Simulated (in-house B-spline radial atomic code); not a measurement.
**Bi⁶¹⁺: ionisation energy by several methods**

Aim: the ionisation energy of Bi⁶¹⁺ by several methods, each as the difference of two self-consistent energies (Bi⁶¹⁺ and the next ion, [Ar] 3d3).

The numbers are computed with in-house B-spline radial atomic code version 1 (non-relativistic, several functionals, spin-polarised, exact exchange averaged over the configuration; spherical all-electron atom at the radial basis limit), except any that are marked as measured or tabulated.

### Step 1. The atom as given

```
element       : bismuth (Z = 83)
charge        : +61
electrons     : 22
configuration : [Ar] 3d4
nucleus       : point
```

The outer shells:

[Ar] 3d4
```
[Ar] core
3d [↑ ][↑ ][↑ ][↑ ][  ]
```

Where spins are not typed, each open shell is filled with up spins first.

### Step 2. ωB97X, a range-separated hybrid

Settings of the run:

```ini
Z = 83
electrons = 22.0
configuration = [Ar] 3d4
hamiltonian = nr
method = wb97x
spin_polarised = True
exact_exchange = averaged over the configuration
```

Launch:

```
$ python run_scf.py task.json out
```

task.json lists these runs, among others, and the program works through them in turn.

Results of the run (chosen fields of its result record, rounded):

```text
{
  "status": "converged",
  "scf [iteration, energy, orbital gradient]": [
    [1, -16325.2023292, 14.9],
    [2, -16402.0421785, 0.771],
    [3, -16402.530186, 0.353],
    [4, -16402.6315098, 0.161],
    [5, -16402.6577806, 0.0146],
    [6, -16402.6579961, 4.32e-05],
    [7, -16402.6579961, 9.67e-07],
    [8, -16402.6579961, 1.06e-08]
  ],
  "energy [hartree]": {"total": -16402.6579961, "kinetic": 16401.6099671, "nuclear": -34670.2758508, "coulomb": 2077.64838716, "exact_exchange": -35.6570602505, "xc": -175.983439269},
  "orbitals [hartree, bohr; first row names the columns]": [
    ["name", "occ", "eps", "<r>", "<r^2>", "<1/r>", "r_max", "density_at_nucleus", "spin_orbit_zeta"],
    ["1s up", 1.0, -3139.426, 0.018231, 0.00044404, 82.455, 0.012102, 179690.0, "-"],
    ["1s down", 1.0, -3139.4118, 0.01823, 0.00044401, 82.456, 0.012102, 179690.0, "-"],
    ["2s up", 1.0, -658.99054, 0.076127, 0.0067812, 19.586, 0.065479, 20239.0, "-"],
    ["2s down", 1.0, -657.85034, 0.076051, 0.0067679, 19.611, 0.065427, 20293.0, "-"],
    ["2p up", 3.0, -641.63458, 0.064289, 0.0049923, 19.588, 0.05076, "-", 44.348],
    ["2p down", 3.0, -640.76673, 0.0642, 0.0049778, 19.611, 0.050713, "-", 44.471],
    ["3s up", 1.0, -258.00268, 0.1822, 0.037693, 8.0832, 0.17295, 5154.8, "-"],
    ["3s down", 1.0, -257.09579, 0.18257, 0.037837, 8.0548, 0.17316, 5112.3, "-"],
    ["3p up", 3.0, -250.7174, 0.1722, 0.034142, 8.0365, 0.16183, "-", 11.102],
    ["3p down", 3.0, -249.62552, 0.17265, 0.034307, 8.0046, 0.16208, "-", 10.992],
    ["3d up", 4.0, -238.60798, 0.14843, 0.025386, 7.937, 0.12538, "-", 1.8606]
  ],
  "sum_r [bohr^k]": {"-1": 417.7142, "1": 2.567182, "2": 0.42677},
  "density_at_nucleus [bohr^-3]": 410177.2,
  "spin_density_at_nucleus [bohr^-3]": -14.8319,
  "mass_velocity [hartree]": -3997.721,
  "darwin [hartree]": 2847.739,
  "radius_at_0.001 [bohr]": 0.5535,
  "radius_enclosing_fraction [bohr]": {"0.5": 0.1052, "0.9": 0.2215, "0.99": 0.3148},
  "slater [hartree]": {
    "F0(3p up,3p up)": 5.2175,
    "F2(3p up,3p up)": 2.6295,
    "F0(3p up,3p down)": 5.2106,
    "F2(3p up,3p down)": 2.6276,
    "F0(3p up,3d up)": 5.5377,
    "F2(3p up,3d up)": 2.6406,
    "G1(3p up,3d up)": 2.6888,
    "G3(3p up,3d up)": 1.8348,
    "F0(3p down,3p down)": 5.2037,
    "F2(3p down,3p down)": 2.6258,
    "F0(3p down,3d up)": 5.5293,
    "F2(3p down,3d up)": 2.6369,
    "F0(3d up,3d up)": 6.0907,
    "F2(3d up,3d up)": 3.1696,
    "F4(3d up,3d up)": 2.0555
  },
  "ionisation_energy [hartree]": 240.823565
}
```

Run time: 0.51 s. Hardware: 1 thread, shared host.

The run also solves the next ion with the same method; the record keeps the difference, ionisation_energy. radius_at_0.001 is where the density falls to 0.001 electrons per bohr³.

Radial density 4πr²n(r) and radial functions P(r) = rR(r):

```csv
r (bohr),4πr²n,3p down,3d up
0.00109,5.110,0.0071,0.0000
0.00152,9.253,0.0136,0.0001
0.00213,16.42,0.0260,0.0003
0.00298,27.92,0.0491,0.0008
0.00417,44.91,0.0915,0.0021
0.00583,66.80,0.1668,0.0056
0.00816,89.57,0.2961,0.0143
0.0114,104.7,0.5031,0.0358
0.0160,105.1,0.8116,0.0874
0.0223,97.84,1.1907,0.2001
0.0312,105.4,1.5375,0.4339
0.0437,132.3,1.5829,0.8630
0.0611,133.7,0.9677,1.5167
0.0854,93.65,-0.4355,2.2639
0.119,81.01,-2.0358,2.7088
0.167,83.50,-2.6922,2.3978
0.234,37.04,-1.8684,1.3932
0.327,4.422,-0.6530,0.4534
0.457,0.09555,-0.0967,0.0668
0.639,0.0001947,-0.0044,0.0032
```

Clear maxima of the radial density (full grid of the record): 0.013, 0.052, 0.14 bohr.

X-ray form factor of the spherical density:

```csv
sinθ/λ (1/Å),f (electrons)
0,22.000
0.1,21.969
0.2,21.875
0.3,21.719
0.4,21.505
0.6,20.908
0.8,20.111
1,19.150
1.4,16.897
1.8,14.483
2.5,10.668
4,6.168
6,4.127
```

### Step 3. r2SCAN0, a global hybrid

Changes to the settings of step 2:

```diff
@@ -4,3 +4,3 @@
 hamiltonian = nr
-method = wb97x
+method = r2scan0
 spin_polarised = True
```

Result record:

```text
{
  "status": "converged",
  "iterations": 6,
  "energy [hartree]": {"total": -16401.4981462, "kinetic": 16400.3526744, "nuclear": -34668.6594198, "coulomb": 2077.12873432, "exact_exchange": -51.7775826041, "xc": -158.542552523},
  "orbitals [hartree, bohr; first row names the columns]": [
    ["name", "occ", "eps", "<r>"],
    ["1s up", 1.0, -3143.7222, 0.018233],
    ["1s down", 1.0, -3143.7067, 0.018233],
    ["2s up", 1.0, -660.80123, 0.076113],
    ["2s down", 1.0, -659.27226, 0.076013],
    ["2p up", 3.0, -643.17666, 0.064295],
    ["2p down", 3.0, -641.99611, 0.064178],
    ["3s up", 1.0, -258.69504, 0.18216],
    ["3s down", 1.0, -257.55615, 0.18264],
    ["3p up", 3.0, -251.23075, 0.17225],
    ["3p down", 3.0, -249.81644, 0.17282],
    ["3d up", 4.0, -238.89883, 0.14852]
  ],
  "sum_r [bohr^k]": {"-1": 417.6947, "1": 2.568093, "2": 0.427183},
  "ionisation_energy [hartree]": 240.955156
}
```

Run time: 0.33 s. Hardware: 1 thread, shared host.

Meta-GGA runs start from a PBE run whose iterations are not counted.

### Step 4. PBE0, a global hybrid

Changes to the settings of step 3:

```diff
@@ -4,3 +4,3 @@
 hamiltonian = nr
-method = r2scan0
+method = pbe0
 spin_polarised = True
```

Result record:

```text
{
  "status": "converged",
  "iterations": 7,
  "energy [hartree]": {"total": -16400.9717503, "kinetic": 16399.8406057, "nuclear": -34668.2280264, "coulomb": 2077.19982055, "exact_exchange": -51.7743592747, "xc": -158.0097909},
  "orbitals [hartree, bohr; first row names the columns]": [
    ["name", "occ", "eps", "<r>"],
    ["1s up", 1.0, -3141.2856, 0.018231],
    ["1s down", 1.0, -3141.2651, 0.018231],
    ["2s up", 1.0, -659.69104, 0.076122],
    ["2s down", 1.0, -658.46941, 0.076045],
    ["2p up", 3.0, -642.26139, 0.064289],
    ["2p down", 3.0, -641.28584, 0.064194],
    ["3s up", 1.0, -258.21447, 0.18229],
    ["3s down", 1.0, -257.21345, 0.18266],
    ["3p up", 3.0, -250.87663, 0.17229],
    ["3p down", 3.0, -249.66245, 0.17274],
    ["3d up", 4.0, -238.7299, 0.14848]
  ],
  "sum_r [bohr^k]": {"-1": 417.6895, "1": 2.568022, "2": 0.4271974},
  "ionisation_energy [hartree]": 240.819788
}
```

Wall time 0.44 s (1 thread, shared host).

### Step 5. Results

| method | rung | total energy (hartree) | ΔSCF (eV) | −ε highest (eV) | ΔSCF less tabulated (eV) |
| --- | --- | --- | --- | --- | --- |
| r2SCAN0 | global hybrid | -16401.4981 | 6556.72 | 6500.77 (3d up) | -91.28 |
| PBE0 | global hybrid | -16400.9718 | 6553.04 | 6496.17 (3d up) | -94.96 |
| ωB97X | range-separated hybrid | -16402.6580 | 6553.14 | 6492.85 (3d up) | -94.86 |

What this shows: Tables give 6648 ± 12 eV (tabulated theoretical; NIST Atomic Spectra Database) for the ionisation energy. r2SCAN0 misses by -91.28 eV, the least, and PBE0 by -94.96 eV (1.4 %), the most. All methods miss on the same side by much the same amount, which points to something that they share. These runs lack relativity altogether, which can outweigh the gaps between the methods, so the nearest may be so by luck. These runs leave out relativity, which matters at this nuclear charge. Open shells are averaged (over orientations, and over spins where the run is restricted), while tables refer to the lowest levels.

Cost against accuracy (CPU time on one thread of a shared host; * marks runs that also wrote radial tables):

| method | CPU time | miss (eV) |
| --- | --- | --- |
| r2SCAN0 | 0.32 s | -91.28 |
| PBE0 | 0.43 s | -94.96 |
| ωB97X* | 0.51 s | -94.86 |
